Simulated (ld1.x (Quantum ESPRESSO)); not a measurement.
# Bismuth: generating and testing a TM potential, part 2 of 2

Task: generate the file, and judge it by its errors in other configurations, its logarithmic derivatives, its ghosts and its cutoff.

ld1.x (Quantum ESPRESSO) 7.5; LDA (PW92), scalar-relativistic. The steps go on from the part before.

**3. Testing the new file in other configurations**

Input file Bi.test.in:

```
 &input
   title='Bi', zed=83., rel=1, dft='PW', iswitch=2,
   config='[Xe] 4f14 5d10 6s2 6p3 6d-2'
 /
 &test
   file_pseudo='Bi.UPF', nconf=10,
   configts(1)='6s2 6p3',
   configts(2)='6s2 6p2',
   configts(3)='6s2 6p1',
   configts(4)='6s2 6p0',
   configts(5)='6s1 6p3',
   configts(6)='6s1 6p0',
   configts(7)='6s1 6p4',
   configts(8)='6s2 6p2.5',
   configts(9)='6s2 6p3', lsdts(9)=1,
   configts(10)='6s2 6p2', lsdts(10)=1
 /
```

Launch:

```
$ ld1.x < Bi.test.in > Bi.test.out
```

Bi.test.out, the pseudopotential blocks:

```text
     ---------------------- Testing the pseudopotential ----------------------

     Bi
     scalar relativistic calculation

     atomic number is 83.00   valence charge is  5.00
     dft =PW   lsd =0 sic =0 latt =0  beta=0.20 tr2=1.0E-14
     mesh =1283 r(mesh) = 100.09897 xmin = -7.00 dx = 0.01250

     n l     nl             e AE (Ry)        e PS (Ry)    De AE-PS (Ry)
     1 0     6S   1( 2.00)       -1.08471       -1.08469       -0.00002
     2 1     6P   1( 3.00)       -0.35049       -0.35049        0.00000

     eps = 2.9E-15  iter =  4

     Etot =  -43038.617659 Ry,  -21519.308829 Ha, -585570.224303 eV
     Etotps =   -10.906125 Ry,      -5.453062 Ha,    -148.385385 eV

     Ekin =       4.120814 Ry,       2.060407 Ha,      56.066530 eV
     Encl =     -13.168169 Ry,      -6.584084 Ha,    -179.162064 eV
     Ehrt =       8.418380 Ry,       4.209190 Ha,     114.537897 eV
     Ecxc =      -2.418008 Ry,      -1.209004 Ha,     -32.898675 eV
     Epseu=      -7.859142 Ry,      -3.929571 Ha,    -106.929073 eV

     ---------------------- End of pseudopotential test ----------------------

     ---------------------- Testing the pseudopotential ----------------------

     Bi
     scalar relativistic calculation

     atomic number is 83.00   valence charge is  5.00
     dft =PW   lsd =0 sic =0 latt =0  beta=0.20 tr2=1.0E-14
     mesh =1283 r(mesh) = 100.09897 xmin = -7.00 dx = 0.01250

     n l     nl             e AE (Ry)        e PS (Ry)    De AE-PS (Ry)
     1 0     6S   1( 2.00)       -1.65013       -1.65056        0.00042
     2 1     6P   1( 2.00)       -0.86086       -0.86003       -0.00082

     eps = 9.6E-15  iter =  8

     Etot =  -43038.018809 Ry,  -21519.009405 Ha, -585562.076538 eV
     Etotps =   -10.307314 Ry,      -5.153657 Ha,    -140.238151 eV
     dEtot_ae =       0.598850 Ry
     dEtot_ps =       0.598811 Ry,   Delta E=       0.000039 Ry

     Ekin =       3.796722 Ry,       1.898361 Ha,      51.657034 eV
     Encl =     -10.580306 Ry,      -5.290153 Ha,    -143.952400 eV
     Ehrt =       5.884515 Ry,       2.942257 Ha,      80.062902 eV
     Ecxc =      -1.973263 Ry,      -0.986632 Ha,     -26.847611 eV
     Epseu=      -7.434981 Ry,      -3.717491 Ha,    -101.158075 eV

     ---------------------- End of pseudopotential test ----------------------

     ---------------------- Testing the pseudopotential ----------------------

     Bi
     scalar relativistic calculation

     atomic number is 83.00   valence charge is  5.00
     dft =PW   lsd =0 sic =0 latt =0  beta=0.20 tr2=1.0E-14
     mesh =1283 r(mesh) = 100.09897 xmin = -7.00 dx = 0.01250

     n l     nl             e AE (Ry)        e PS (Ry)    De AE-PS (Ry)
     1 0     6S   1( 2.00)       -2.28721       -2.28637       -0.00084
     2 1     6P   1( 1.00)       -1.43640       -1.43265       -0.00375

     eps = 6.8E-16  iter =  9

     Etot =  -43036.875206 Ry,  -21518.437603 Ha, -585546.517025 eV
     Etotps =    -9.165163 Ry,      -4.582581 Ha,    -124.698389 eV
     dEtot_ae =       1.742453 Ry
     dEtot_ps =       1.740962 Ry,   Delta E=       0.001491 Ry

     Ekin =       3.251483 Ry,       1.625742 Ha,      44.238682 eV
     Encl =      -7.957041 Ry,      -3.978520 Ha,    -108.261055 eV
     Ehrt =       3.608372 Ry,       1.804186 Ha,      49.094403 eV
     Ecxc =      -1.479589 Ry,      -0.739794 Ha,     -20.130829 eV
     Epseu=      -6.588388 Ry,      -3.294194 Ha,     -89.639589 eV

     ---------------------- End of pseudopotential test ----------------------

     ---------------------- Testing the pseudopotential ----------------------

     Bi
     scalar relativistic calculation

     atomic number is 83.00   valence charge is  5.00
     dft =PW   lsd =0 sic =0 latt =0  beta=0.20 tr2=1.0E-14
     mesh =1283 r(mesh) = 100.09897 xmin = -7.00 dx = 0.01250

     n l     nl             e AE (Ry)        e PS (Ry)    De AE-PS (Ry)
     1 0     6S   1( 2.00)       -2.97491       -2.96652       -0.00839  !
     2 1     6P   1( 0.00)       -2.05624       -2.04269       -0.01356  !

     eps = 3.5E-17  iter =  9

     Etot =  -43035.132585 Ry,  -21517.566292 Ha, -585522.807458 eV
     Etotps =    -7.429354 Ry,      -3.714677 Ha,    -101.081506 eV
     dEtot_ae =       3.485074 Ry
     dEtot_ps =       3.476771 Ry,   Delta E=       0.008303 Ry

     Ekin =       2.484395 Ry,       1.242197 Ha,      33.801913 eV
     Encl =      -5.459743 Ry,      -2.729872 Ha,     -74.283590 eV
     Ehrt =       1.793025 Ry,       0.896512 Ha,      24.395348 eV
     Ecxc =      -0.978952 Ry,      -0.489476 Ha,     -13.319318 eV
     Epseu=      -5.268078 Ry,      -2.634039 Ha,     -71.675859 eV

     ---------------------- End of pseudopotential test ----------------------

     ---------------------- Testing the pseudopotential ----------------------

     Bi
     scalar relativistic calculation

     atomic number is 83.00   valence charge is  5.00
     dft =PW   lsd =0 sic =0 latt =0  beta=0.20 tr2=1.0E-14
     mesh =1283 r(mesh) = 100.09897 xmin = -7.00 dx = 0.01250

     n l     nl             e AE (Ry)        e PS (Ry)    De AE-PS (Ry)
     1 0     6S   1( 1.00)       -1.73025       -1.72880       -0.00145
     2 1     6P   1( 3.00)       -0.91729       -0.91762        0.00033

     eps = 7.4E-15  iter =  7

     Etot =  -43037.217742 Ry,  -21518.608871 Ha, -585551.177471 eV
     Etotps =    -9.505999 Ry,      -4.752999 Ha,    -129.335702 eV
     dEtot_ae =       1.399916 Ry
     dEtot_ps =       1.400126 Ry,   Delta E=      -0.000210 Ry

     Ekin =       3.456163 Ry,       1.728081 Ha,      47.023488 eV
     Encl =      -9.963501 Ry,      -4.981750 Ha,    -135.560331 eV
     Ehrt =       5.592901 Ry,       2.796451 Ha,      76.095298 eV
     Ecxc =      -1.877829 Ry,      -0.938915 Ha,     -25.549167 eV
     Epseu=      -6.713733 Ry,      -3.356866 Ha,     -91.344989 eV

     ---------------------- End of pseudopotential test ----------------------

     ---------------------- Testing the pseudopotential ----------------------

     Bi
     scalar relativistic calculation

     atomic number is 83.00   valence charge is  5.00
     dft =PW   lsd =0 sic =0 latt =0  beta=0.20 tr2=1.0E-14
     mesh =1283 r(mesh) = 100.09897 xmin = -7.00 dx = 0.01250

     n l     nl             e AE (Ry)        e PS (Ry)    De AE-PS (Ry)
     1 0     6S   1( 1.00)       -3.78176       -3.73730       -0.04446  !
     2 1     6P   1( 0.00)       -2.77989       -2.73657       -0.04332  !

     eps = 6.0E-17  iter =  9

     Etot =  -43031.757977 Ry,  -21515.878988 Ha, -585476.893574 eV
     Etotps =    -4.075628 Ry,      -2.037814 Ha,     -55.451741 eV
     dEtot_ae =       6.859682 Ry
     dEtot_ps =       6.830497 Ry,   Delta E=       0.029185 Ry

     Ekin =       1.214430 Ry,       0.607215 Ha,      16.523161 eV
     Encl =      -2.560454 Ry,      -1.280227 Ha,     -34.836752 eV
     Ehrt =       0.460834 Ry,       0.230417 Ha,       6.269960 eV
     Ecxc =      -0.406163 Ry,      -0.203081 Ha,      -5.526127 eV
     Epseu=      -2.784274 Ry,      -1.392137 Ha,     -37.881984 eV

     ---------------------- End of pseudopotential test ----------------------

     ---------------------- Testing the pseudopotential ----------------------

     Bi
     scalar relativistic calculation

     atomic number is 83.00   valence charge is  5.00
     dft =PW   lsd =0 sic =0 latt =0  beta=0.20 tr2=1.0E-14
     mesh =1283 r(mesh) = 100.09897 xmin = -7.00 dx = 0.01250

     n l     nl             e AE (Ry)        e PS (Ry)    De AE-PS (Ry)
     1 0     6S   1( 1.00)       -1.16093       -1.15924       -0.00169
     2 1     6P   1( 4.00)       -0.39865       -0.39952        0.00088

     eps = 9.4E-15  iter = 11

     Etot =  -43037.869335 Ry,  -21518.934667 Ha, -585560.042837 eV
     Etotps =   -10.158604 Ry,      -5.079302 Ha,    -138.214846 eV
     dEtot_ae =       0.748324 Ry
     dEtot_ps =       0.747521 Ry,   Delta E=       0.000803 Ry

     Ekin =       3.787671 Ry,       1.893835 Ha,      51.533886 eV
     Encl =     -12.566393 Ry,      -6.283197 Ha,    -170.974493 eV
     Ehrt =       8.107601 Ry,       4.053801 Ha,     110.309533 eV
     Ecxc =      -2.332604 Ry,      -1.166302 Ha,     -31.736700 eV
     Epseu=      -7.154878 Ry,      -3.577439 Ha,     -97.347072 eV

     ---------------------- End of pseudopotential test ----------------------

     ---------------------- Testing the pseudopotential ----------------------

     Bi
     scalar relativistic calculation

     atomic number is 83.00   valence charge is  5.00
     dft =PW   lsd =0 sic =0 latt =0  beta=0.20 tr2=1.0E-14
     mesh =1283 r(mesh) = 100.09897 xmin = -7.00 dx = 0.01250

     n l     nl             e AE (Ry)        e PS (Ry)    De AE-PS (Ry)
     1 0     6S   1( 2.00)       -1.35660       -1.35687        0.00027
     2 1     6P   1( 2.50)       -0.59588       -0.59560       -0.00028

     eps = 5.8E-16  iter =  9

     Etot =  -43038.382090 Ry,  -21519.191045 Ha, -585567.019223 eV
     Etotps =   -10.670503 Ry,      -5.335252 Ha,    -145.179595 eV
     dEtot_ae =       0.235569 Ry
     dEtot_ps =       0.235621 Ry,   Delta E=      -0.000052 Ry

     Ekin =       3.986514 Ry,       1.993257 Ha,      54.239289 eV
     Encl =     -11.892730 Ry,      -5.946365 Ha,    -161.808832 eV
     Ehrt =       7.136308 Ry,       3.568154 Ha,      97.094423 eV
     Ecxc =      -2.204753 Ry,      -1.102377 Ha,     -29.997195 eV
     Epseu=      -7.695843 Ry,      -3.847922 Ha,    -104.707279 eV

     ---------------------- End of pseudopotential test ----------------------

     ---------------------- Testing the pseudopotential ----------------------

     Bi
     scalar relativistic calculation

     atomic number is 83.00   valence charge is  5.00
     dft =PW   lsd =1 sic =0 latt =0  beta=0.20 tr2=1.0E-14
     mesh =1283 r(mesh) = 100.09897 xmin = -7.00 dx = 0.01250

     n l     nl             e AE (Ry)        e PS (Ry)    De AE-PS (Ry)
     1 0     6S   1( 1.00)       -1.11538       -1.12638        0.01100  !
     2 1     6P   1( 3.00)       -0.38699       -0.39088        0.00389
     1 0     6S   2( 1.00)       -1.01872       -0.98635       -0.03237  !
     2 1     6P   2( 0.00)       -0.27831       -0.26101       -0.01730  !

     eps = 4.6E-16  iter = 12

     Etot =  -43038.697543 Ry,  -21519.348771 Ha, -585571.311178 eV
     Etotps =   -11.001892 Ry,      -5.500946 Ha,    -149.688370 eV
     dEtot_ae =      -0.079884 Ry
     dEtot_ps =      -0.095768 Ry,   Delta E=       0.015884 Ry

     Ekin =       4.172911 Ry,       2.086456 Ha,      56.775351 eV
     Encl =     -13.192411 Ry,      -6.596205 Ha,    -179.491891 eV
     Ehrt =       8.498771 Ry,       4.249385 Ha,     115.631666 eV
     Ecxc =      -2.538037 Ry,      -1.269019 Ha,     -34.531756 eV
     Epseu=      -7.943126 Ry,      -3.971563 Ha,    -108.071741 eV

     ---------------------- End of pseudopotential test ----------------------

     ---------------------- Testing the pseudopotential ----------------------

     Bi
     scalar relativistic calculation

     atomic number is 83.00   valence charge is  5.00
     dft =PW   lsd =1 sic =0 latt =0  beta=0.20 tr2=1.0E-14
     mesh =1283 r(mesh) = 100.09897 xmin = -7.00 dx = 0.01250

     n l     nl             e AE (Ry)        e PS (Ry)    De AE-PS (Ry)
     1 0     6S   1( 1.00)       -1.68035       -1.69301        0.01266  !
     2 1     6P   1( 2.00)       -0.89574       -0.90115        0.00541  !
     1 0     6S   2( 1.00)       -1.60410       -1.57932       -0.02478  !
     2 1     6P   2( 0.00)       -0.80759       -0.79118       -0.01642  !

     eps = 9.6E-15  iter = 11

     Etot =  -43038.062164 Ry,  -21519.031082 Ha, -585562.666413 eV
     Etotps =   -10.361361 Ry,      -5.180680 Ha,    -140.973493 eV
     dEtot_ae =       0.555495 Ry
     dEtot_ps =       0.544764 Ry,   Delta E=       0.010731 Ry

     Ekin =       3.823461 Ry,       1.911730 Ha,      52.020836 eV
     Encl =     -10.577752 Ry,      -5.288876 Ha,    -143.917641 eV
     Ehrt =       5.911630 Ry,       2.955815 Ha,      80.431825 eV
     Ecxc =      -2.037109 Ry,      -1.018554 Ha,     -27.716274 eV
     Epseu=      -7.481592 Ry,      -3.740796 Ha,    -101.792239 eV

     ---------------------- End of pseudopotential test ----------------------
```

Excitation and ionisation energies from 6s2 6p3, with the error of the potential. Spin-polarised rows fill open shells by Hund's rule and count from the unpolarised reference.

```tsv
valence configuration	charge	ΔE all-electron (eV)	error AE − PS (meV)
6s2 6p2	+1	8.148	+0.5
6s2 6p1	+2	23.707	+20
6s2 6p0	+3	47.417	+113
6s1 6p3	+1	19.047	-2.9
6s1 6p0	+4	93.331	+397
6s1 6p4	0	10.181	+11
6s2 6p2.5	+0.5	3.205	-0.7
6s2 6p3 (spin-polarised)	0	-1.087	+216
6s2 6p2 (spin-polarised)	+1	7.558	+146
```

**4. Does it scatter like the atom?**

Taken from the files of the generation run. The phase is arctan(r·u′/u) with u = r·R, unwrapped, with energies in Ry. A pole is an energy at which the radial function vanishes at the test radius. The pseudo phase is shifted by a multiple of π to meet the all-electron one at the reference energy. Levels narrower than the energy grid can be missing from the poles. The last column is the largest difference on the grid between −1 and +1 Ry.

| channel | radius (bohr) | reference (Ry) | poles AE | poles PS | window around the reference with phases within 0.05 rad (Ry) | largest difference near zero (rad) |
| --- | --- | --- | --- | --- | --- | --- |
| s | 2.46 | -1.08 | 0.48 | 0.45, 1.13 | below 0.7 | 0.305 |
| p | 2.46 | -0.35 | 2.45 | 2.52 | the whole range | 0.002 |
| d | 2.46 | 0.35 | -1.83 | 0.58 | -0.6 to 0.5 | 3.010 |

Phases (rad) along the scan:

| E (Ry) | d AE | d PS | p AE | p PS |
| --- | --- | --- | --- | --- |
| -3.00 | 1.281 | -1.789 | 1.284 | 1.283 |
| -2.52 | 1.166 | -1.803 | 1.245 | 1.244 |
| -2.04 | -1.085 | -1.819 | 1.186 | 1.185 |
| -1.56 | -1.698 | -1.839 | 1.089 | 1.089 |
| -1.08 | -1.786 | -1.864 | 0.902 | 0.902 |
| -0.60 | -1.847 | -1.895 | 0.451 | 0.451 |
| -0.12 | -1.913 | -1.937 | -0.464 | -0.464 |
| 0.36 | -2.006 | -2.006 | -1.069 | -1.069 |
| 0.84 | -2.163 | -5.174 | -1.312 | -1.311 |
| 1.32 | -2.486 | -5.295 | -1.432 | -1.430 |
| 1.80 | -3.180 | -5.470 | -1.505 | -1.501 |
| 2.28 | -3.923 | -5.765 | -1.556 | -1.551 |
| 2.76 | -4.280 | -6.237 | -1.595 | -1.589 |
| 3.24 | -4.449 | -6.765 | -1.630 | -1.622 |
| 3.72 | -4.545 | -7.138 | -1.663 | -1.651 |
| 4.20 | -4.606 | -7.357 | -1.698 | -1.681 |
| 4.68 | -4.651 | -7.490 | -1.738 | -1.713 |

**5. Cutoff and ghost test in a Bessel basis**

A separate test, outside the generator: the pseudo-atom's Hamiltonian at the reference potential is diagonalised in spherical Bessel functions j_l(qr) that vanish at 20 bohr, with q² up to the cutoff.

All-electron valence levels (Ry): 6s -1.0847, 6p -0.3505. The lowest levels of each channel (Ry) by cutoff; the last column sums, over occupied levels, occupation times the distance from the level at 400 Ry. A positive value at high cutoff is not a bound level.

```csv
cutoff (Ry),s #1,s #2,p #1,p #2,d #1,f #1,Σ f·Δε (mRy)
8,-22.7561,-0.8104,-0.3435,0.0256,0.0510,0.1093,571.2
21,-48.2974,-0.9574,-4.3361,-0.3498,0.0507,0.1093,258.3
45,-50.3000,-1.0758,-13.3578,-0.3508,0.0506,0.1093,18.5
70,-51.0162,-1.0771,-14.9222,-0.3508,0.0505,0.1093,16.0
100,-51.0424,-1.0802,-15.0473,-0.3508,0.0505,0.1093,9.8
120,-51.0606,-1.0831,-15.0482,-0.3508,0.0505,0.1093,3.9
180,-51.0825,-1.0846,-15.0519,-0.3508,0.0505,0.1093,0.8
230,-51.0866,-1.0849,-15.0522,-0.3508,0.0505,0.1093,0.4
400,-51.0889,-1.0851,-15.0522,-0.3508,0.0505,0.1093,0.0
```

The sum stays within 10 mRy from 100 Ry and within 1 mRy from 180 Ry. The sum leaves out empty levels, which can need more. Ghost test: ghost states, bound below the all-electron valence or empty levels of the same l: s at -695.1 eV, p at -204.8 eV.

**6. Outcome**

The summary covers parts 1 to 2.

```
                                                quantity                             value
               cutoffs for 10 and 1 mRy, occupied levels                 100 Ry and 180 Ry
                                            bound ghosts  s at -695.10 eV, p at -204.80 eV
         largest test error (AE − PS), unpolarised tests             +397 meV, for 6s1 6p0
largest phase difference near zero energy, channels read                         3.010 rad
```

What this shows: A bound ghost (s, p) makes it unfit for use: electrons can fall into a state that the atom doesn't have. The worst unpolarised test, 6s1 6p0, is off by 397 meV on 93.3 eV; by total energies transferability rates as poor. That test lies far up in energy; among those under 40 eV, nearer to bonding, the largest error is 20 meV. The potential is hard: the looser tolerance needs 100 Ry. The slowest occupied level is 6s: taken alone it needs 180 Ry to come within 1 mRy, against 21 Ry for 6p. Near zero energy the largest phase difference among the channels read is 3.01 rad, in the d channel. A step near π is an extra or missing state, not a misfit of shape. The pseudo curves have poles with no partner nearby in the atom's: s at 1.13 Ry, d at 0.58 Ry. At positive energy that is a spurious or a displaced resonance. These are tests on the free atom; a crystal test is still owed.

Run time: the calculation behind this needed 2 s (wall time) on one thread of Arm Neoverse V1. The machine was shared with other jobs.
